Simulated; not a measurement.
# C2H6FIn (SMILES C[CH](F)[InH2]): HF/def2-SVP (core potential)

What is the electronic atomisation energy of C2H6FIn at HF/def2-SVP (core potential)? 

The calculation is run with an electronic-structure code.

65 further runs of the same task are left out: 65 set aside as unsound or not needed.

## 1. The structure to begin with

C2H6FIn: 10 atoms, total charge 0, spin state singlet. As SMILES, `C[CH](F)[InH2]`. The coordinates come from a PBE0-D4/def2-TZVP relaxation.

Bond lengths: C1–C2 1.503 Å, C2–F3 1.414 Å, C2–In4 2.197 Å, C1–H5 1.095 Å, C1–H6 1.092 Å, C1–H7 1.094 Å, C2–H8 1.094 Å, In4–H9 1.729 Å, In4–H10 1.726 Å. Some angles: C1–C2–F3 108.7°, C1–C2–In4 116.7°, F3–C2–In4 102.3°, C1–C2–H8 110.5°, F3–C2–H8 105.8°, In4–C2–H8 111.9°, C2–C1–H5 111.0°, C2–C1–H6 111.9°, C2–C1–H7 109.8°, C2–In4–H9 117.1°.

## 2. A single-point energy at HF/def2-SVP (core potential)

Input file run.yaml:

```yaml
crystal:
  periodic: [false, false, false]
  atoms:
    - symbol: C
      position_ang: [-0.140800, 1.253600, -0.575200]
    - symbol: C
      position_ang: [0.633800, 0.180000, 0.137200]
    - symbol: F
      position_ang: [0.870200, 0.597100, 1.467800]
    - symbol: In
      position_ang: [-0.385200, -1.745500, 0.423800]
    - symbol: H
      position_ang: [0.391300, 2.210500, -0.541500]
    - symbol: H
      position_ang: [-1.131900, 1.397600, -0.139100]
    - symbol: H
      position_ang: [-0.271900, 0.979300, -1.626600]
    - symbol: H
      position_ang: [1.621200, 0.055100, -0.315800]
    - symbol: H
      position_ang: [-2.079900, -1.696200, 0.762700]
    - symbol: H
      position_ang: [0.493100, -3.231500, 0.406600]
basis:
  gaussian: {orbitals: def2-SVP}
hamiltonian: {xc: hf}
accuracy: high
output: {orbitals: {seedname: orbitals}}
```

Command:

```
$ dft run run.yaml --threads 1 --pin off --max-ram 3480MiB --events-out events.jsonl --progress --plain --runs-dir runs
```

Output:

```text
Warning: RAYON_NUM_THREADS=1 ignored (pool sized by the plan → 1); use --threads N
Functional definition: HF
  name "HF"
  exchange = exact_x
  correlation = 0
2448 factors; integrals over basis functions are off by at most 3.5e-9 eV
mean field evaluation 1: about -10002.8572 eV, gradient 2.7e1 eV
mean field evaluation 2: about -10002.9654 eV, gradient 2.7e1 eV
mean field evaluation 4: about -10005.0082 eV, gradient 3.2e0 eV
mean field evaluation 8: about -10005.0426 eV, gradient 2.0e-1 eV
mean field evaluation 16: about -10005.0428 eV, gradient 1.7e-8 eV
mean field -10005.04276245 eV, -367.6785398586 hartree, gradient 1.7e-8 eV, S^2 0.000000; 0 other end points of the search recorded, 0 dependent functions left out
reference -10005.04276245 eV, -367.6785398586 hartree; 24, 24 occupied and 74, 74 virtual orbitals, 2448 factors
Total energy: -10005.04276245 eV, -367.6785398586 hartree
```

Wall time 3.9 s (1 thread of Arm Neoverse V2, shared host); peak memory 0.32 GiB.

## 3. The C atom

Input file in.yaml:

```yaml
crystal:
  periodic: [false, false, false]
  atoms:
    - {symbol: C, position_ang: [0.000000, 0.000000, 0.000000]}
basis:
  gaussian:
    orbitals: def2-SVP
total_charge: 0
magnetization:
  spin_polarized: true
  initial_magnetization: 2
hamiltonian:
  xc: hf
accuracy: high
```

Command:

```
$ dft run in.yaml --threads 1 --pin off --max-ram 3480MiB --events-out events.jsonl --progress --plain --runs-dir runs
```

Output:

```text
Warning: RAYON_NUM_THREADS=1 ignored (pool sized by the plan → 1); use --threads N
Functional definition: HF
  name "HF"
  exchange = exact_x
  correlation = 0
95 factors; integrals over basis functions are off by at most 1.9e-9 eV
mean field evaluation 1: about -1024.0862 eV, gradient 6.0e0 eV
mean field evaluation 2: about -1024.0867 eV, gradient 6.0e0 eV
mean field evaluation 4: about -1024.3783 eV, gradient 2.4e-1 eV
mean field evaluation 8: about -1024.3789 eV, gradient 1.6e-4 eV
mean field evaluation 16: about -1024.3792 eV, gradient 1.4e-2 eV
mean field -1024.37889008 eV, -37.6452298613 hartree, gradient 4.4e-9 eV, S^2 2.006584; 0 other end points of the search recorded, 0 dependent functions left out
reference -1024.37889008 eV, -37.6452298613 hartree; 4, 2 occupied and 10, 12 virtual orbitals, 95 factors
Total energy: -1024.37889008 eV, -37.6452298613 hartree
```

It took 0.04 s on 1 thread of Arm Neoverse V2, shared host.

## 4. The F atom

Input file in.yaml:

```yaml
crystal:
  periodic: [false, false, false]
  atoms:
    - {symbol: F, position_ang: [0.000000, 0.000000, 0.000000]}
basis:
  gaussian:
    orbitals: def2-SVP
total_charge: 0
magnetization:
  spin_polarized: true
  initial_magnetization: 1
hamiltonian:
  xc: hf
accuracy: high
```

Run the same way, it converges to -99.28405 Eh (log not shown).

## 5. The H atom

Input file input.yaml:

```yaml
crystal:
  periodic: [false, false, false]
  atoms:
    - symbol: H
      position_ang: [0.000000, 0.000000, 0.000000]
basis:
  gaussian:
    orbitals: def2-SVP
magnetization:
  spin_polarized: true
  initial_magnetization: 1
hamiltonian:
  xc: hf
accuracy: high
```

Run the same way, it converges to -0.49928 Eh (log not shown).

## 6. The In atom at the same level

Input file run.yaml:

```yaml
crystal:
  periodic: [false, false, false]
  atoms:
    - {symbol: In, position_ang: [0.000000, 0.000000, 0.000000]}
basis:
  gaussian: {orbitals: def2-SVP}
magnetization: {spin_polarized: true, initial_magnetization: 1}
hamiltonian: {xc: hf}
accuracy: high
```

Run the same way, it converges to -189.20634 Eh (log not shown).

## 7. Results

At HF/def2-SVP (core potential):

| quantity | value |
| --- | --- |
| molecule: total energy | -367.67854 Eh |
| molecule: HOMO energy | -9.96 eV |
| molecule: LUMO energy | 0.81 eV |
| molecule: HOMO–LUMO gap | 10.76 eV |
| C atom: total energy | -37.64523 Eh |
| C atom: ⟨S²⟩ | 2.007 |
| F atom: total energy | -99.28405 Eh |
| F atom: ⟨S²⟩ | 0.752 |
| H atom: total energy | -0.49928 Eh |
| H atom: ⟨S²⟩ | 0.750 |
| In atom: total energy | -189.20634 Eh |
| In atom: ⟨S²⟩ | 0.759 |
| electronic atomisation energy | 24.545 eV |

Taking the molecule apart into free atoms costs 24.55 eV (2368 kJ/mol), before zero-point energy and without spin-orbit coupling. Hartree–Fock lacks the correlation of the bonding pairs, which as a rule makes this value much too low; in minimal bases other errors can mask that.
